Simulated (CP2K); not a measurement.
**CH9NSi2 (SMILES C[SiH](N)[SiH3]): MNDOD**

Aim: the vertical electron affinity of CH9NSi2 at MNDOD, from 2 runs. 

The calculation is run with CP2K 2026.2.

3 further runs of the same task are left out: 1 that didn't finish, 2 set aside as unsound or not needed.

### Step 1. The system as given

CH9NSi2: 13 atoms, total charge 0, spin state singlet. As SMILES, `C[SiH](N)[SiH3]`. Geometry: a rough force-field guess. This is one conformer, not always the lowest.

Bond lengths: C1–Si2 1.782 Å, Si2–N3 1.685 Å, Si2–Si4 2.326 Å, C1–H5 1.121 Å, C1–H6 1.147 Å, C1–H7 1.108 Å, Si2–H8 1.462 Å, N3–H9 1.059 Å, N3–H10 1.061 Å, Si4–H11 1.445 Å, Si4–H12 1.539 Å, Si4–H13 1.391 Å. Some angles: C1–Si2–N3 109.5°, C1–Si2–Si4 109.7°, N3–Si2–Si4 112.4°, C1–Si2–H8 111.2°, N3–Si2–H8 102.7°, Si4–Si2–H8 111.1°, Si2–C1–H5 114.4°, Si2–C1–H6 113.7°, Si2–C1–H7 114.4°, Si2–N3–H9 111.7°.

### Step 2. Energy and gradient at MNDOD

Input file run.inp:

```
&GLOBAL
 PROJECT_NAME run
 RUN_TYPE ENERGY_FORCE
 PRINT_LEVEL MEDIUM
&END GLOBAL
&FORCE_EVAL
 METHOD QUICKSTEP
 &DFT
  &QS
   METHOD MNDOD
   EPS_DEFAULT 1.0E-10
   &SE
    &COULOMB
     CUTOFF [angstrom] 50
     RC_RANGE [angstrom] 0
    &END COULOMB
    &EXCHANGE
     CUTOFF [angstrom] 50
     RC_RANGE [angstrom] 0
    &END EXCHANGE
   &END SE
  &END QS
  &POISSON
   PERIODIC NONE
   POISSON_SOLVER ANALYTIC
  &END POISSON
  &SCF
   SCF_GUESS ATOMIC
   EPS_SCF 1.0E-07
   MAX_SCF 80
   ADDED_MOS 4
   &DIAGONALIZATION
    ALGORITHM STANDARD
   &END DIAGONALIZATION
   &MIXING
    METHOD DIRECT_P_MIXING
    ALPHA 0.4
   &END MIXING
  &END SCF
  &PRINT
   &MOMENTS
    PERIODIC F
    REFERENCE COM
    MAX_MOMENT 1
   &END MOMENTS
   &MO ON
    ENERGIES T
    OCCUPATION_NUMBERS T
    NDIGITS 6
    &EACH
     QS_SCF 0
    &END EACH
    ADD_LAST NUMERIC
   &END MO
   &HIRSHFELD OFF
   &END HIRSHFELD
  &END PRINT
 &END DFT
 &SUBSYS
  &CELL
   ABC 16.4 16.9 16
   PERIODIC NONE
  &END CELL
  &COORD
   C      7.012100     9.899300     7.799750
   Si     8.238800     8.865800     8.576750
   N      9.702900     9.695700     8.659250
   Si     8.421000     6.856700     7.418450
   H      5.983500     9.453800     7.770050
   H      6.861500    10.908900     8.322950
   H      7.246800    10.180100     6.753550
   H      7.919500     8.634200     9.984650
   H      9.628000    10.562600     9.262750
   H     10.416500     9.131500     9.205750
   H      8.688800     7.074200     6.015350
   H      7.047900     6.166200     7.500850
   H      9.327100     5.991100     8.023250
  &END COORD
 &END SUBSYS
 &PRINT
  &FORCES ON
  &END FORCES
 &END PRINT
&END FORCE_EVAL
```

Started as:

```sh
$ OMP_NUM_THREADS=1 cp2k.psmp -i run.inp > run.out 2>&1
```

The log of the run:

```text
CP2K| version string:                                       CP2K version 2026.2
[...]
 GLOBAL| Method name                                                        CP2K
[...]
 GLOBAL| Run type                                                   ENERGY_FORCE
[...]
                             - Atoms:                                         13
[...]
                             - Spherical basis functions:                     35
[...]
 Number of electrons:                                                         26
[...]
     1 P_Mix/Diag. 0.40E+00    0.0     0.80468895       -16.0227181965 -1.60E+01
[...]
    21 DIIS/Diag.  0.58E-07    0.0     0.00000010       -23.3531449913 -1.42E-14
  *** SCF run converged in    21 steps ***
  Core-core repulsion energy [eV]:                           1581.37945531126934
  Core Hamiltonian energy [eV]:                              -962.33484350088975
  Two-electron integral energy [eV]:                        -2509.03200885253318
  Electronic energy [eV]:                                   -2216.85084792715679
  Total energy [eV]:                                         -635.47139261588711
  Atomic reference energy [eV]:                               635.89225917002318
  Heat of formation [kcal/mol]:                                 9.70541407145918
[...]
 SE_DIPOLE| Moment [Debye]         -0.49305542      -1.32968896      -0.70578697
 SE_DIPOLE| Derivative [a.u.]       0.00000000       0.00000000       0.00000000
 ENERGY| Total FORCE_EVAL ( QS ) energy [hartree]            -23.353144991292943
 FORCES| Atomic forces [hartree/bohr]
 FORCES|   Atom     x               y               z               |f|
 FORCES|      1 -4.99650956E-02  4.36827162E-02 -1.23866040E-02   6.75138388E-02
 FORCES|      2 -3.08897726E-02 -6.95458700E-02  1.90178581E-02   7.84377779E-02
 FORCES|      3  9.11462265E-02  3.91988935E-02  5.08541473E-02   1.11491399E-01
 FORCES|      4 -4.61346116E-02  1.74541440E-03 -8.96356047E-04   4.61763176E-02
 FORCES|      5  3.86387691E-04 -3.82315421E-03  1.28336184E-03   4.05127402E-03
 FORCES|      6  4.73368106E-03 -1.43812602E-02 -2.50086052E-03   1.53454451E-02
 FORCES|      7  5.13283189E-03 -7.34623193E-04 -1.01200842E-02   1.13710922E-02
 FORCES|      8 -9.46039150E-03 -8.97482660E-03 -9.39815496E-03   1.60739490E-02
 FORCES|      9  3.28079395E-03 -1.65355193E-02 -2.45124837E-02   2.97497709E-02
 FORCES|     10 -1.16893970E-02  1.55972039E-02 -2.36682492E-02   3.06610631E-02
 FORCES|     11  1.08183238E-03 -4.15925575E-04  1.15760171E-02   1.16338956E-02
 FORCES|     12  3.25158395E-02  1.86351680E-02 -1.65214712E-03   3.75137161E-02
 FORCES|     13  9.86167525E-03 -4.44821687E-03  2.40355544E-03   1.10822539E-02
[...]
```

Wall time 0.31 s (1 thread of Arm Neoverse V1, shared host).

### Step 3. The doublet anion, same level

Input file job.inp:

```
&GLOBAL
   PROJECT_NAME job
   RUN_TYPE ENERGY_FORCE
   PRINT_LEVEL MEDIUM
&END GLOBAL

&FORCE_EVAL
   METHOD QS
   &DFT
      CHARGE -1
      MULTIPLICITY 2
      LSD T
      &QS
         METHOD MNDOD
         EPS_DEFAULT 1.0E-10
         &SE
            &COULOMB
               CUTOFF [angstrom] 50
               RC_RANGE [angstrom] 0
            &END COULOMB
            &EXCHANGE
               CUTOFF [angstrom] 50
               RC_RANGE [angstrom] 0
            &END EXCHANGE
         &END SE
      &END QS
      &POISSON
         PERIODIC NONE
         POISSON_SOLVER ANALYTIC
      &END POISSON
      &SCF
         SCF_GUESS ATOMIC
         EPS_SCF 1.0E-07
         MAX_SCF 150
         ADDED_MOS 4
         &DIAGONALIZATION
            ALGORITHM STANDARD
         &END DIAGONALIZATION
         &MIXING
            METHOD DIRECT_P_MIXING
            ALPHA 0.4
         &END MIXING
      &END SCF
      &PRINT
         &MOMENTS
            PERIODIC F
            REFERENCE COM
            MAX_MOMENT 1
         &END MOMENTS
         &MO ON
            ENERGIES T
            OCCUPATION_NUMBERS T
            NDIGITS 6
            &EACH
               QS_SCF 0
            &END EACH
            ADD_LAST NUMERIC
         &END MO
         &HIRSHFELD OFF
         &END HIRSHFELD
      &END PRINT
   &END DFT
   &SUBSYS
      &CELL
         ABC 16.4 16.9 16
         PERIODIC NONE
      &END CELL
      &COORD
         C      7.012100     9.899300     7.799750
         Si     8.238800     8.865800     8.576750
         N      9.702900     9.695700     8.659250
         Si     8.421000     6.856700     7.418450
         H      5.983500     9.453800     7.770050
         H      6.861500    10.908900     8.322950
         H      7.246800    10.180100     6.753550
         H      7.919500     8.634200     9.984650
         H      9.628000    10.562600     9.262750
         H     10.416500     9.131500     9.205750
         H      8.688800     7.074200     6.015350
         H      7.047900     6.166200     7.500850
         H      9.327100     5.991100     8.023250
      &END COORD
   &END SUBSYS
   &PRINT
      &FORCES ON
      &END FORCES
   &END PRINT
&END FORCE_EVAL
```

Started as:

```sh
$ OMP_NUM_THREADS=1 cp2k.psmp -i job.inp -o job.out
```

The log of the run:

```text
CP2K| version string:                                       CP2K version 2026.2
[...]
 GLOBAL| Method name                                                        CP2K
[...]
 GLOBAL| Run type                                                   ENERGY_FORCE
[...]
                             - Atoms:                                         13
[...]
                             - Spherical basis functions:                     35
[...]
 Number of electrons:                                                         14
[...]
     1 P_Mix/Diag. 0.40E+00    0.0     0.43415988       -15.9885541451 -1.60E+01
[...]
    39 DIIS/Diag.  0.76E-07    0.0     0.00000010       -23.3355225640 -1.99E-13
  *** SCF run converged in    39 steps ***
  Core-core repulsion energy [eV]:                           1581.37945531126934
  Core Hamiltonian energy [eV]:                              -976.22368433567249
  Two-electron integral energy [eV]:                        -2480.29526591784224
  Electronic energy [eV]:                                   -2216.37131729459361
  Total energy [eV]:                                         -634.99186198332416
  Atomic reference energy [eV]:                               635.89225917002318
  Heat of formation [kcal/mol]:                                20.76365403667979
[...]
 SE_DIPOLE| Moment [Debye]         -0.58902834      -3.55256921      -1.05506844
 SE_DIPOLE| Derivative [a.u.]       0.00000000       0.00000000       0.00000000
 ENERGY| Total FORCE_EVAL ( QS ) energy [hartree]            -23.335522564036417
 FORCES| Atomic forces [hartree/bohr]
 FORCES|   Atom     x               y               z               |f|
 FORCES|      1 -5.23674341E-02  5.38974029E-02 -8.94124258E-03   7.56784250E-02
 FORCES|      2 -3.22757075E-02 -6.96340051E-02  2.94670121E-02   8.22126558E-02
 FORCES|      3  1.00215071E-01  5.66518102E-02  4.77330759E-02   1.24623170E-01
 FORCES|      4 -4.08009300E-02  3.80965542E-03 -5.92856268E-03   4.14050385E-02
 FORCES|      5  3.57136223E-04 -4.09801859E-03  1.33252353E-03   4.32399371E-03
 FORCES|      6  1.21641582E-03 -9.70284046E-03 -3.65812254E-03   1.04406246E-02
 FORCES|      7  5.16501149E-03 -9.05822398E-04 -1.02187877E-02   1.14857077E-02
 FORCES|      8 -1.25464774E-02  2.15759128E-03  3.51889539E-03   1.32080248E-02
 FORCES|      9  5.12826829E-03 -1.63401441E-02 -1.99467022E-02   2.62901193E-02
 FORCES|     10 -1.66442173E-02  1.43224862E-02 -2.21142688E-02   3.11641535E-02
 FORCES|     11  2.64287271E-03 -1.27485148E-02 -6.15283500E-03   1.44002356E-02
 FORCES|     12  2.51274421E-02  5.05447831E-03 -5.68559641E-03   2.62538017E-02
 FORCES|     13  1.47825487E-02 -2.24640788E-02  5.94611034E-04   2.68981811E-02
[...]
```

It took 0.38 s on 1 thread of Arm Neoverse V1, shared host.

### Step 4. Summary of results

Level: MNDOD.

| quantity | value |
| --- | --- |
| singlet CH9NSi2: total energy | -23.35314 Eh |
| singlet CH9NSi2: dipole moment | 1.58 D |
| singlet CH9NSi2: HOMO energy | -10.92 eV |
| singlet CH9NSi2: LUMO energy | 0.83 eV |
| singlet CH9NSi2: HOMO–LUMO gap | 11.75 eV |
| singlet CH9NSi2: heat of formation at this unrelaxed shape | 9.7 kcal/mol |
| singlet CH9NSi2: largest force on an atom | 5.733 eV/Å |
| doublet anion: total energy | -23.33552 Eh |
| doublet anion: HOMO energy (highest over α and β) | 0.12 eV |
| doublet anion: LUMO energy (lowest over α and β) | 7.00 eV |
| doublet anion: heat of formation at this unrelaxed shape | 20.8 kcal/mol |
| doublet anion: largest force on an atom | 6.408 eV/Å |
| vertical electron affinity (to the doublet anion) | -0.480 eV |

The anion lies 0.48 eV (11.1 kcal/mol) above the neutral: the electron isn't bound at this level. The largest force (singlet CH9NSi2) is 5.73 eV/Å: the shape isn't a stationary point for this species at this level. The HOMO (doublet anion) lies at positive energy, 0.12 eV: the electron is unbound at this level or held by a compact basis; values depend on the basis.
